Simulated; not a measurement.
**ClFGeH2O: molecular dynamics**

Purpose: to follow the molecule's vibrations and see whether its bonds hold. The start is relaxed first. Runs: 150 steps of 0.5 fs at constant energy, with velocities drawn for 500 K; 150 steps of 0.5 fs under a Langevin thermostat at 3000 K. SMILES of the start: [OH][Ge@@H]([F])[Cl].

Method: RKS PBE0-D4/def2-SVP.

### Step 1. The starting structure

Bond lengths: Ge1–H2 1.550 Å, Ge1–O3 1.770 Å, O3–H4 1.010 Å, Ge1–F5 1.679 Å, Ge1–Cl6 2.218 Å. Angles: H2–Ge1–O3 109.4°, H2–Ge1–F5 109.5°, H2–Ge1–Cl6 109.5°, O3–Ge1–F5 109.5°, O3–Ge1–Cl6 109.5°, F5–Ge1–Cl6 109.5°, Ge1–O3–H4 109.5°.

As a file:

```xyz
6

Ge    0.0000    0.0000    0.0000
H     0.0000    0.0000    1.5500
O     1.6691    0.0000   -0.5894
H     1.9855   -0.9521   -0.7061
F    -0.7913    1.3709   -0.5594
Cl   -1.0456   -1.8115   -0.7393
```

### Step 2. Preparing the start

File input.yaml:

```yaml
crystal:
  periodic: [false, false, false]
  atoms:
    - { symbol: Ge, position_ang: [0.0, 0.0, 0.0] }
    - { symbol: H, position_ang: [0.0, 0.0, 1.55] }
    - { symbol: O, position_ang: [1.6691, 0.0, -0.5894] }
    - { symbol: H, position_ang: [1.9855, -0.9521, -0.7061] }
    - { symbol: F, position_ang: [-0.7913, 1.3709, -0.5594] }
    - { symbol: Cl, position_ang: [-1.0456, -1.8115, -0.7393] }
basis:
  gaussian: { orbitals: def2-SVP }
hamiltonian:
  xc: pbe0
  dispersion: d4
relax:
  f_tol: 0.02
  max_steps: 40
```

The run is started by

```console
dft run input.yaml --threads 1 --pin off --max-ram 2048MiB --backend cpu --events-out ev --progress --plain --runs-dir out
```

Standard output, shortened:

```text
Warning: RAYON_NUM_THREADS=1 ignored (pool sized by the plan → 1); use --threads N
[...]
Functional definition: PBE0
[...]
893 factors; integrals over basis functions are off by at most 3.6e-4 eV
[...]
mean field -73809.12962336 eV, -2712.4354840336 hartree, gradient 3.1e-5 eV, S^2 0.000000; 0 other end points of the search recorded, 0 dependent functions left out
[...]
reference -73809.12964470 eV, -2712.4354848177 hartree; 34, 34 occupied and 54, 54 virtual orbitals, 893 factors
relax step   1: F+E_penalty+E_count = -73809.23318740 eV  Δ(F+E_penalty+E_count) = +0.000e0 eV  max|allowed force component| = 2.154e0 eV/Å  Δτ_max = 0.0000 Å  (26 SCF iters, accepted)
[...]
relax step   3: F+E_penalty+E_count = -73809.40544361 eV  Δ(F+E_penalty+E_count) = -3.515e-2 eV  max|allowed force component| = 2.744e-1 eV/Å  Δτ_max = 0.0585 Å  (29 SCF iters, accepted)
[...]
relax step   5: F+E_penalty+E_count = -73809.43914590 eV  Δ(F+E_penalty+E_count) = -2.687e-2 eV  max|allowed force component| = 2.888e-1 eV/Å  Δτ_max = 0.1804 Å  (28 SCF iters, accepted)
[...]
relax step   7: F+E_penalty+E_count = -73809.46992312 eV  Δ(F+E_penalty+E_count) = -2.469e-2 eV  max|allowed force component| = 2.277e-1 eV/Å  Δτ_max = 0.2000 Å  (29 SCF iters, accepted)
[...]
relax step   8: F+E_penalty+E_count = -73809.47691785 eV  Δ(F+E_penalty+E_count) = -6.995e-3 eV  max|allowed force component| = 4.606e-2 eV/Å  Δτ_max = 0.0491 Å  (29 SCF iters, accepted)
[...]
relax step   9: F+E_penalty+E_count = -73809.47761270 eV  Δ(F+E_penalty+E_count) = -6.949e-4 eV  max|allowed force component| = 1.709e-2 eV/Å  Δτ_max = 0.0243 Å  (30 SCF iters, accepted)
893 factors; integrals over basis functions are off by at most 5.3e-4 eV
mean field -73809.37336357 eV, -2712.4444413210 hartree, gradient 1.1e-5 eV, S^2 0.000000; 1 other end points of the search recorded, 0 dependent functions left out
[...]
reference -73809.37338463 eV, -2712.4444420948 hartree; 34, 34 occupied and 54, 54 virtual orbitals, 893 factors
Total energy: -73809.47763375 eV, -2712.4482731796 hartree
Atom 0 at     0.021263    -0.117824     0.121030 Å, force    -0.002459    -0.006033     0.017086 eV/Å
Atom 1 at    -0.148641     0.097064     1.615761 Å, force    -0.006954     0.003530     0.000347 eV/Å
Atom 2 at     1.720594    -0.288076    -0.248498 Å, force     0.010020    -0.004860    -0.004837 eV/Å
Atom 3 at     1.900179    -0.530250    -1.164689 Å, force     0.003806     0.005208    -0.006279 eV/Å
Atom 4 at    -0.598222     1.243652    -0.747247 Å, force    -0.000266     0.006832    -0.005322 eV/Å
Atom 5 at    -1.077473    -1.797266    -0.620557 Å, force    -0.004147    -0.004677    -0.000995 eV/Å
Dipole moment:     0.162628    -0.126738     0.085252 e Å
```

Run time: 44 s. Hardware: 1 thread of Intel Xeon Platinum 8259CL at 2.50GHz (Skylake/Cascade Lake), shared host; peak memory 0.2 GiB.

Step by step:

```
step  energy from step 1 (eV)  largest force component (eV/Å)
   1                   0.0000                          2.1544
   2                  -0.1371                          0.8640
   3                  -0.1723                          0.2744
   4                  -0.1791                          0.2755
   5                  -0.2060                          0.2888
   6                  -0.2121                          0.5922
   7                  -0.2367                          0.2277
   8                  -0.2437                          0.0461
   9                  -0.2444                          0.0171
```

Step 1 is the start.

After: Bond lengths: Ge1–H2 1.520 Å, Ge1–O3 1.747 Å, O3–H4 0.965 Å, Ge1–F5 1.730 Å, Ge1–Cl6 2.140 Å. Angles: H2–Ge1–O3 109.3°, H2–Ge1–F5 110.0°, H2–Ge1–Cl6 113.2°, O3–Ge1–F5 108.6°, O3–Ge1–Cl6 110.5°, F5–Ge1–Cl6 105.1°, Ge1–O3–H4 114.0°.

### Step 3. Run 1

150 steps of 0.5 fs at constant energy, with velocities drawn for 500 K, from the relaxed start. H is given a mass of 10 u.

File input.yaml:

```yaml
crystal:
  periodic: [false, false, false]
  atoms:
    - { symbol: Ge, position_ang: [0.021263, -0.117824, 0.12103] }
    - { symbol: H, position_ang: [-0.148641, 0.097064, 1.615761] }
    - { symbol: O, position_ang: [1.720594, -0.288076, -0.248498] }
    - { symbol: H, position_ang: [1.900179, -0.53025, -1.164689] }
    - { symbol: F, position_ang: [-0.598222, 1.243652, -0.747247] }
    - { symbol: Cl, position_ang: [-1.077473, -1.797266, -0.620557] }
basis:
  gaussian: { orbitals: def2-SVP }
hamiltonian:
  xc: pbe0
  dispersion: d4
md:
  timestep: 0.5
  n_steps: 150
  ensemble: nve
  temperature: 500.0
  initial_velocities: maxwell_boltzmann
  seed: 941243
  masses: [{ species: H, mass: 10.0 }]
```

The run is started by

```console
dft run input.yaml --threads 1 --pin off --max-ram 2048MiB --backend cpu --events-out ev --progress --plain --runs-dir out
```

Standard output, shortened:

```text
Warning: RAYON_NUM_THREADS=1 ignored (pool sized by the plan → 1); use --threads N
[...]
[... 1 set-up line as earlier in the session ...]
[...]
893 factors; integrals over basis functions are off by at most 3.2e-4 eV
[...]
mean field -73809.37335292 eV, -2712.4444409295 hartree, gradient 2.7e-5 eV, S^2 0.000000; 0 other end points of the search recorded, 0 dependent functions left out
[...]
reference -73809.37337392 eV, -2712.4444417014 hartree; 34, 34 occupied and 54, 54 virtual orbitals, 893 factors
md step     0: t =     0.00 fs  T =   500.0 K  F+E_penalty+E_count = -73809.47760204 eV  E_kin = 0.258520 eV  conserved = -73809.21908204 eV  (26 SCF iters)
[...]
md step    19: t =     9.50 fs  T =   332.6 K  F+E_penalty+E_count = -73809.39100096 eV  E_kin = 0.171960 eV  conserved = -73809.21904067 eV  (24 SCF iters)
[...]
md step    38: t =    19.00 fs  T =   135.9 K  F+E_penalty+E_count = -73809.28930717 eV  E_kin = 0.070284 eV  conserved = -73809.21902291 eV  (24 SCF iters)
[...]
md step    57: t =    28.50 fs  T =   119.1 K  F+E_penalty+E_count = -73809.28061423 eV  E_kin = 0.061587 eV  conserved = -73809.21902707 eV  (25 SCF iters)
[...]
md step    74: t =    37.00 fs  T =   228.5 K  F+E_penalty+E_count = -73809.33715894 eV  E_kin = 0.118118 eV  conserved = -73809.21904047 eV  (24 SCF iters)
md step    75: t =    37.50 fs  T =   237.1 K  F+E_penalty+E_count = -73809.34161718 eV  E_kin = 0.122575 eV  conserved = -73809.21904246 eV  (23 SCF iters)
```

### Step 4. The output, continued: dynamics from the start

Output, continued, shortened:

```text
md step    76: t =    38.00 fs  T =   245.7 K  F+E_penalty+E_count = -73809.34606836 eV  E_kin = 0.127024 eV  conserved = -73809.21904460 eV  (24 SCF iters)
[...]
md step    94: t =    47.00 fs  T =   322.6 K  F+E_penalty+E_count = -73809.38587279 eV  E_kin = 0.166801 eV  conserved = -73809.21907163 eV  (25 SCF iters)
[...]
md step   112: t =    56.00 fs  T =   220.9 K  F+E_penalty+E_count = -73809.33324615 eV  E_kin = 0.114226 eV  conserved = -73809.21902051 eV  (27 SCF iters)
[...]
md step   130: t =    65.00 fs  T =   296.1 K  F+E_penalty+E_count = -73809.37213036 eV  E_kin = 0.153083 eV  conserved = -73809.21904757 eV  (24 SCF iters)
[...]
md step   148: t =    74.00 fs  T =   361.3 K  F+E_penalty+E_count = -73809.40586971 eV  E_kin = 0.186800 eV  conserved = -73809.21906952 eV  (25 SCF iters)
[...]
md step   149: t =    74.50 fs  T =   357.0 K  F+E_penalty+E_count = -73809.40364774 eV  E_kin = 0.184580 eV  conserved = -73809.21906787 eV  (25 SCF iters)
[...]
md step   150: t =    75.00 fs  T =   351.9 K  F+E_penalty+E_count = -73809.40103126 eV  E_kin = 0.181965 eV  conserved = -73809.21906606 eV  (27 SCF iters)
Total energy: -73809.40105215 eV, -2712.4454588577 hartree
Atom 0 at    -0.005795    -0.087627     0.139241 Å, force    -0.012045     0.158153    -0.449482 eV/Å
Atom 1 at    -0.046841     0.056446     1.639296 Å, force    -0.345688     0.188583     0.213901 eV/Å
Atom 2 at     1.664439    -0.268030    -0.288865 Å, force     0.514898    -0.151491    -0.239484 eV/Å
Atom 3 at     1.748644    -0.771655    -1.108901 Å, force     0.165652     0.088784     0.014093 eV/Å
Atom 4 at    -0.591337     1.290956    -0.751011 Å, force    -0.084078    -0.337388     0.394874 eV/Å
Atom 5 at    -0.986354    -1.813976    -0.660008 Å, force    -0.238739     0.053358     0.066098 eV/Å
Dipole moment:     0.064707    -0.195545     0.174968 e Å
```

It took 9.7 min on 1 thread of Intel Xeon Platinum 8259CL at 2.50GHz (Skylake/Cascade Lake), shared host; peak memory 0.21 GiB.

### Step 5. The trajectory

The trajectory, every 6 steps (energies from step 0):

```
time (fs)  T (K)  potential energy change (meV/atom)  total energy change (meV/atom)
      0.0    500                                 0.0                            0.00
      3.0    479                                 1.8                            0.00
      6.0    423                                 6.7                            0.00
      9.0    346                                13.3                            0.01
     12.0    267                                20.1                            0.01
     15.0    198                                26.0                            0.01
     18.0    148                                30.3                            0.01
     21.0    118                                32.9                            0.01
     24.0    107                                33.9                            0.01
     27.0    111                                33.5                            0.01
     30.0    131                                31.8                            0.01
     33.0    165                                28.9                            0.01
     36.0    211                                24.9                            0.01
     39.0    263                                20.5                            0.01
     42.0    306                                16.7                            0.00
     45.0    326                                15.0                            0.00
     48.0    316                                15.9                            0.00
     51.0    281                                18.9                            0.01
     54.0    240                                22.4                            0.01
     57.0    216                                24.5                            0.01
     60.0    223                                23.9                            0.01
     63.0    261                                20.6                            0.01
     66.0    314                                16.1                            0.00
     69.0    356                                12.4                            0.00
     72.0    370                                11.2                            0.00
     75.0    352                                12.8                            0.00
```

time (fs), T (K) and a bar:
```
      0.0        500 ##############################
      3.5        472 ############################
      6.5        411 #######################
     10.0        319 ################
     13.0        242 ##########
     16.5        170 #####
     19.5        131 ##
     23.0        109 
     26.0        108 
     29.5        126 #
     32.5        158 ####
     36.0        211 ########
     39.0        263 ############
     42.5        311 ################
     45.5        327 #################
     49.0        306 ###############
     52.0        267 ############
     55.5        225 #########
     58.5        215 ########
     62.0        246 ###########
     65.0        296 ##############
     68.5        350 ###################
     71.5        370 ####################
     75.0        352 ###################
```

(Continued in part 2 of 2.)
